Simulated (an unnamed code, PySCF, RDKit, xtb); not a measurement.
# CHGeS: from the formula to a structure, part 2 of 2

Only the formula CHGeS is given (odd number of electrons). Aim: find the structure of lowest free energy at 298.15 K, then its properties.

xtb, the unnamed code and PySCF; isolated molecules.

## Step 13: Density, orbitals and dipole (PBE0/def2-TZVPD)

input.yaml

```yaml
crystal:
  periodic: [false, false, false]
  atoms:
    - {symbol: C, position_ang: [-0.341558, -0.454001, 0.880186]}
    - {symbol: Ge, position_ang: [1.171405, 0.586017, 0.544763]}
    - {symbol: S, position_ang: [-1.122325, 0.532345, -0.300976]}
    - {symbol: H, position_ang: [-0.819882, -1.274301, 1.423368]}
basis:
  gaussian: {orbitals: def2-TZVPD}
magnetization: {spin_polarized: true, initial_magnetization: 1}
hamiltonian: {xc: {name: PBE0}}
output: {forces: true, orbitals: {seedname: orbitals}}
```

Run with:

```bash
$ dft run input.yaml --threads 1 --pin off --max-ram 2610MiB --events-out events.jsonl --progress --plain --runs-dir runs
```

What it wrote (excerpt; [...] marks lines left out):

```text
Warning: RAYON_NUM_THREADS=1 ignored (pool sized by the plan → 1); use --threads N
Functional definition: PBE0
  name "PBE0"
[...]
966 factors; their error is unknown
[...]
mean field -68394.02597529 eV, -2513.4340954562 hartree, gradient 1.6e-5 eV, S^2 0.754894; 0 other end points of the search recorded, 0 dependent functions left out
[...]
reference -68394.02600868 eV, -2513.4340966832 hartree; 28, 27 occupied and 118, 119 virtual orbitals, 966 factors
Total energy: -68394.02600868 eV, -2513.4340966832 hartree
Atom 0 at    -0.341558    -0.454001     0.880186 Å, force    -0.152033     0.088461    -0.137617 eV/Å
Atom 1 at     1.171405     0.586017     0.544763 Å, force    -0.696932    -0.130651    -0.155361 eV/Å
Atom 2 at    -1.122325     0.532345    -0.300976 Å, force     0.706382    -0.240722     0.489159 eV/Å
Atom 3 at    -0.819882    -1.274301     1.423368 Å, force     0.142583     0.282912    -0.196181 eV/Å
Dipole moment:     0.239690    -0.102751     0.184752 e Å
```

It took 11 s on 1 thread of Arm Neoverse V1, shared host.

## Step 14: Frequencies after a tight-binding relaxation (GFN2-xTB)

start.xyz

```xyz
4
c057
C     -0.341558    -0.454001     0.880186
Ge     1.171405     0.586017     0.544763
S     -1.122325     0.532345    -0.300976
H     -0.819882    -1.274301     1.423368
```

Run with:

```bash
$ xtb start.xyz --gfn 2 --ohess tight --uhf 1
```

What it wrote (excerpt; [...] marks lines left out):

```text
* xtb version 6.7.1
[...]
          :  # basis functions                  25          :
[...]
          :  # electrons                        15          :
[...]
          :  Hamiltonian                  GFN2-xTB          :
[...]
          :  net charge                          0          :
          :  unpaired electrons                  1          :
[...]
   *** convergence criteria satisfied after 15 iterations ***
[...]
   *** GEOMETRY OPTIMIZATION CONVERGED AFTER 9 ITERATIONS ***
[...]
   *** convergence criteria satisfied after 3 iterations ***
[...]
         ::                     SUMMARY                     ::
         :::::::::::::::::::::::::::::::::::::::::::::::::::::
         :: total energy              -7.778468114452 Eh    ::
         :: gradient norm              0.000075065753 Eh/a0 ::
         :: HOMO-LUMO gap              1.708082215343 eV    ::
         ::.................................................::
         :: SCC energy                -7.826010793339 Eh    ::
         :: -> isotropic ES           -0.005972724363 Eh    ::
         :: -> anisotropic ES         -0.000307511783 Eh    ::
         :: -> anisotropic XC          0.002349396674 Eh    ::
         :: -> dispersion             -0.002547724255 Eh    ::
         :: repulsion energy           0.047542678886 Eh    ::
         :: add. restraining           0.000000000000 Eh    ::
         :: total charge               0.000000000000 e     ::
         :::::::::::::::::::::::::::::::::::::::::::::::::::::
[...]
         8        1.0000           -0.3201490              -8.7117 (HOMO)
         9                         -0.2573781              -7.0036 (LUMO)
[...]
     #   Z          covCN         q      C6AA      α(0)
     1   6          2.798    -0.104    30.620     9.065
     2  32          1.772     0.254   250.195    33.058
     3  16          1.847    -0.201   149.604    20.587
     4   1          0.926     0.052     2.301     2.372
[...]
molecular dipole:
                 x           y           z       tot (Debye)
 q only:        0.915       0.073       0.291
   full:        1.016      -0.019       0.413       2.787
molecular quadrupole (traceless):
[...]
          | TOTAL ENERGY               -7.778468114453 Eh   |
          | TOTAL ENTHALPY             -7.759326495886 Eh   |
          | TOTAL FREE ENERGY          -7.791357089456 Eh   |
          | GRADIENT NORM               0.000075062081 Eh/α |
[...]
```

## Step 15: Electronic excitations (TD-B3LYP/def2-SVPD)

input.py

```python
from pyscf import gto, dft, tdscf

mol = gto.Mole()
mol.atom = '''
C     -0.341558    -0.454001     0.880186
Ge     1.171405     0.586017     0.544763
S     -1.122325     0.532345    -0.300976
H     -0.819882    -1.274301     1.423368
'''
mol.verbose = 3
mol.basis = 'def2-svpd'
mol.max_memory = 1860
mol.spin = 1
mol.charge = 0
mol.build()

myscf = dft.UKS(mol)
myscf.xc = 'b3lyp'
myscf = myscf.density_fit(auxbasis='def2-universal-jkfit')
myscf.max_cycle = 100
myscf.grids.level = 2
myscf.kernel()
if not myscf.converged:
    myscf = myscf.newton().run(myscf.mo_coeff, myscf.mo_occ)

e_tot = myscf.e_tot
print('Final energy', e_tot)

td = myscf.TDA()
td.nstates = 5
td.kernel()
td.analyze()
roots = td.e * 27.211386
osc = td.oscillator_strength()
print('state   eV      nm      f')
for i, (w, f) in enumerate(zip(roots, osc), 1):
    print('%3d %9.4f %8.1f %9.5f' % (i, w, 1239.842 / w, f))
```

Run with:

```bash
$ OMP_NUM_THREADS=1 python input.py
```

What it wrote:

```text
WARN: HOMO -0.183382749516783 >= LUMO -0.183382749516783

converged SCF energy = -2513.5077648174  <S^2> = 0.75328966  2S+1 = 2.003287
Final energy -2513.5077648174033
Excitation energies (eV)
[2.07185378 2.41704262 2.57861152 3.28147186 3.62505784]

** Excitation energies and oscillator strengths **
state   eV      nm      f
  1    2.0719    598.4   0.01951
  2    2.4170    513.0   0.00101
  3    2.5786    480.8   0.00081
  4    3.2815    377.8   0.00219
  5    3.6251    342.0   0.00159
```

The roots found:

| excited state | energy (eV) | strength |
| --- | --- | --- |
| 1 | 2.072 | 0.0195 |
| 2 | 2.417 | 0.0010 |
| 3 | 2.579 | 0.0008 |
| 4 | 3.281 | 0.0022 |
| 5 | 3.625 | 0.0016 |

## Step 16: The cation at the same geometry (PBE0/def2-TZVPD)

input.yaml

```yaml
basis:
  gaussian:
    orbitals: def2-TZVPD
crystal:
  periodic: [false, false, false]
  atoms:
    - {symbol: C, position_ang: [-0.341558, -0.454001, 0.880186]}
    - {symbol: Ge, position_ang: [1.171405, 0.586017, 0.544763]}
    - {symbol: S, position_ang: [-1.122325, 0.532345, -0.300976]}
    - {symbol: H, position_ang: [-0.819882, -1.274301, 1.423368]}
total_charge: 1
hamiltonian:
  xc: {name: PBE0}
```

Run with:

```bash
$ dft run input.yaml --threads 1 --pin off --max-ram 2610MiB --events-out events.jsonl --progress --plain --runs-dir runs
```

What it wrote:

```text
Warning: RAYON_NUM_THREADS=1 ignored (pool sized by the plan → 1); use --threads N
Functional definition: PBE0
  name "PBE0"
  parameter a = 0.25
  parameter kappa = 0.804
  parameter beta = 0.06672455060314922
  exchange = (1 - a)*pbe_x(kappa = kappa, mu = beta*pi^2/3) + a*exact_x
  correlation = pbe_c(beta = beta)
966 factors; their error is unknown
mean field evaluation 1: about -68374.5044 eV, gradient 7.0e1 eV
mean field evaluation 2: about -68353.3765 eV, gradient 9.9e1 eV
mean field evaluation 4: about -68385.2145 eV, gradient 1.7e1 eV
mean field evaluation 8: about -68386.0614 eV, gradient 1.9e-1 eV
mean field evaluation 16: about -68386.3166 eV, gradient 5.0e-5 eV
mean field -68386.31656023 eV, -2513.1507796781 hartree, gradient 5.0e-5 eV, S^2 0.000000; 0 other end points of the search recorded, 0 dependent functions left out
reference -68386.31658397 eV, -2513.1507805506 hartree; 27, 27 occupied and 119, 119 virtual orbitals, 966 factors
Total energy: -68386.31658397 eV, -2513.1507805506 hartree
```

It took 4.5 s on 1 thread of Arm Neoverse V1, shared host.

Difference from the parent: 7.71 eV. Only this spin of the product was run; a higher spin can lie lower.

## Step 17: The anion at the same geometry (PBE0/def2-TZVPD)

Edit input.yaml of step 16 so:

```diff
@@ -1,4 +1 @@
-basis:
-  gaussian:
-    orbitals: def2-TZVPD
 crystal:
@@ -10,4 +7,9 @@
     - {symbol: H, position_ang: [-0.819882, -1.274301, 1.423368]}
-total_charge: 1
+basis:
+  gaussian:
+    orbitals: def2-TZVPD
+total_charge: -1
 hamiltonian:
   xc: {name: PBE0}
+scf:
+  lower_state_search: "off"
```

Run with:

```bash
$ dft run input.yaml --threads 1 --pin off --max-ram 2610MiB --events-out events.jsonl --progress --plain --runs-dir runs
```

What it wrote (excerpt; [...] marks lines left out):

```text
Warning: RAYON_NUM_THREADS=1 ignored (pool sized by the plan → 1); use --threads N
Functional definition: PBE0
  name "PBE0"
[...]
966 factors; their error is unknown
[...]
mean field -68394.99350824 eV, -2513.4696516360 hartree, gradient 3.9e-6 eV, S^2 0.000000; 0 other end points of the search recorded, 0 dependent functions left out
reference -68394.99354195 eV, -2513.4696528750 hartree; 28, 28 occupied and 118, 118 virtual orbitals, 966 factors
Total energy: -68394.99354195 eV, -2513.4696528750 hartree
Checks for a lower state left out: stability, starts, cluster_reference, orbital_swaps, neighbouring_geometries, increment
```

Wall time 2.8 s (1 thread of Arm Neoverse V1, shared host).

Parent less the species with the added electron: 0.97 eV.

## Step 18: The quartet at the same geometry (PBE0/def2-TZVPD)

Edit input.yaml of step 17 so:

```diff
@@ -8,8 +8,4 @@
 basis:
-  gaussian:
-    orbitals: def2-TZVPD
-total_charge: -1
-hamiltonian:
-  xc: {name: PBE0}
-scf:
-  lower_state_search: "off"
+  gaussian: {orbitals: def2-TZVPD}
+magnetization: {spin_polarized: true, initial_magnetization: 3}
+hamiltonian: {xc: pbe0}
```

Run with:

```bash
$ dft run input.yaml --threads 1 --pin off --max-ram 2610MiB --events-out events.jsonl --progress --plain --runs-dir runs
```

What it wrote:

```text
Warning: RAYON_NUM_THREADS=1 ignored (pool sized by the plan → 1); use --threads N
Functional definition: PBE0
  name "PBE0"
  parameter a = 0.25
  parameter kappa = 0.804
  parameter beta = 0.06672455060314922
  exchange = (1 - a)*pbe_x(kappa = kappa, mu = beta*pi^2/3) + a*exact_x
  correlation = pbe_c(beta = beta)
966 factors; their error is unknown
mean field evaluation 1: about -68382.6965 eV, gradient 4.0e1 eV
mean field evaluation 2: about -68351.9284 eV, gradient 7.3e1 eV
mean field evaluation 4: about -68390.0803 eV, gradient 8.5e0 eV
mean field evaluation 8: about -68390.5008 eV, gradient 1.0e0 eV
mean field evaluation 16: about -68390.8205 eV, gradient 4.3e-2 eV
mean field evaluation 32: about -68390.7328 eV, gradient 3.2e0 eV
mean field -68390.82054371 eV, -2513.3162980182 hartree, gradient 2.1e-5 eV, S^2 3.768640; 6 other end points of the search recorded, 0 dependent functions left out
reference -68390.82058160 eV, -2513.3162994107 hartree; 29, 26 occupied and 117, 120 virtual orbitals, 966 factors
Total energy: -68390.82058160 eV, -2513.3162994107 hartree
```

It took 17 s on 1 thread of Arm Neoverse V1, shared host.

It lies 3.21 eV above the doublet.

## Step 19: Stability of the SCF solution (PBE0/def2-SVP)

calc.py

```python
from pyscf import gto, dft

mol = gto.M(
    atom=[
    ('C', (-0.341558, -0.454001, 0.880186)),
    ('Ge', (1.171405, 0.586017, 0.544763)),
    ('S', (-1.122325, 0.532345, -0.300976)),
    ('H', (-0.819882, -1.274301, 1.423368)),
],
    max_memory=1860,
    charge=0,
    basis='def2-svp',
    spin=1,
    verbose=3,
)

ks = dft.UKS(mol, xc='pbe0')
ks = ks.density_fit(auxbasis='def2-universal-jkfit')
ks.max_cycle = 100
ks.grids.level = 3
ks.kernel()
if not ks.converged:
    ks = ks.newton().run(ks.mo_coeff, ks.mo_occ)

e_tot = ks.e_tot
print('E = %.10f Eh' % e_tot)
mo_i, mo_e, stable_i, stable_e = ks.stability(internal=True, external=True, return_status=True)
print('stable: internal', stable_i, 'external', stable_e)
```

Run with:

```bash
$ OMP_NUM_THREADS=1 python calc.py
```

What it wrote:

```text
WARN: HOMO -0.180239030094397 >= LUMO -0.180239030094397

converged SCF energy = -2512.98975288305  <S^2> = 0.75293672  2S+1 = 2.0029346
E = -2512.9897528831 Eh
<class 'pyscf.df.df_jk.DFUKS'> wavefunction is stable in the internal stability analysis
<class 'pyscf.df.df_jk.DFUKS'> wavefunction is stable in the real -> complex stability analysis
<class 'pyscf.df.df_jk.DFUKS'> wavefunction has an UHF/UKS -> GHF/GKS instability
stable: internal True external False
```

The stability test raises a flag; for an open shell a flag towards a general spinor solution can be the free rotation of the spin.

## Step 20: What came out

The summary covers parts 1 to 2.

```
                                                        quantity                                                                   value
                                          lowest structure found                                             [CH]1=[Ge][S]1, doublet, Cs
                                                   next finalist                       [S][C][GeH] ‡, doublet, 18.3 kcal/mol higher in G
                       share at equilibrium, among the finalists                                                                 100.0 %
                                                          funnel  16 starts, 5 minima at GFN2-xTB, 4 screening runs, 3 relaxed, 3 ranked
harmonic wavenumbers, lowest and highest (B3LYP-D3(BJ)/def2-SVP)                                                       239 and 3195 cm⁻¹
                             rotational constants, same geometry                                             0.7421, 0.1221, 0.1048 cm⁻¹
                                 dipole moment (PBE0/def2-TZVPD)                                                                  1.54 D
            HOMO energy (highest over α and β) (PBE0/def2-TZVPD)                                                                -5.60 eV
             LUMO energy (lowest over α and β) (PBE0/def2-TZVPD)                                                                -2.85 eV
                          lowest excitation (TD-B3LYP/def2-SVPD)                                                     2.07 eV (f = 0.020)
              vertical ionisation energy (to the singlet cation)                                                                 7.71 eV
                                      vertical electron affinity                                                                 0.97 eV
                                   vertical quartet less doublet                                                                +3.21 eV
```

**Reading.** The lowest structure found is `[CH]1=[Ge][S]1`. Among the finalists first place is clear (18.3 kcal/mol); structures outside the list aren't covered. GFN2-xTB, HF/STO-3G, r2SCAN-D4/def2-SVP, B3LYP-D3(BJ)/def2-SVP, HF/def2-SVP and MP2/def2-SVP already put its bonding pattern lowest among the structures in one piece. A large T1 diagnostic among the finalists warns that one reference determinant may not suffice. It concerns: the finalist S[C]#[Ge] (doublet). The stability test raises a flag; for an open shell a flag towards a general spinor solution can be the free rotation of the spin. The search is not exhaustive (a finite list of starts, one conformer a finalist), so a lower isomer can't be ruled out.

‡ marks the bonded skeleton alone, with all bonds drawn single: no Lewis structure was assigned that passes a check against the bond lengths.
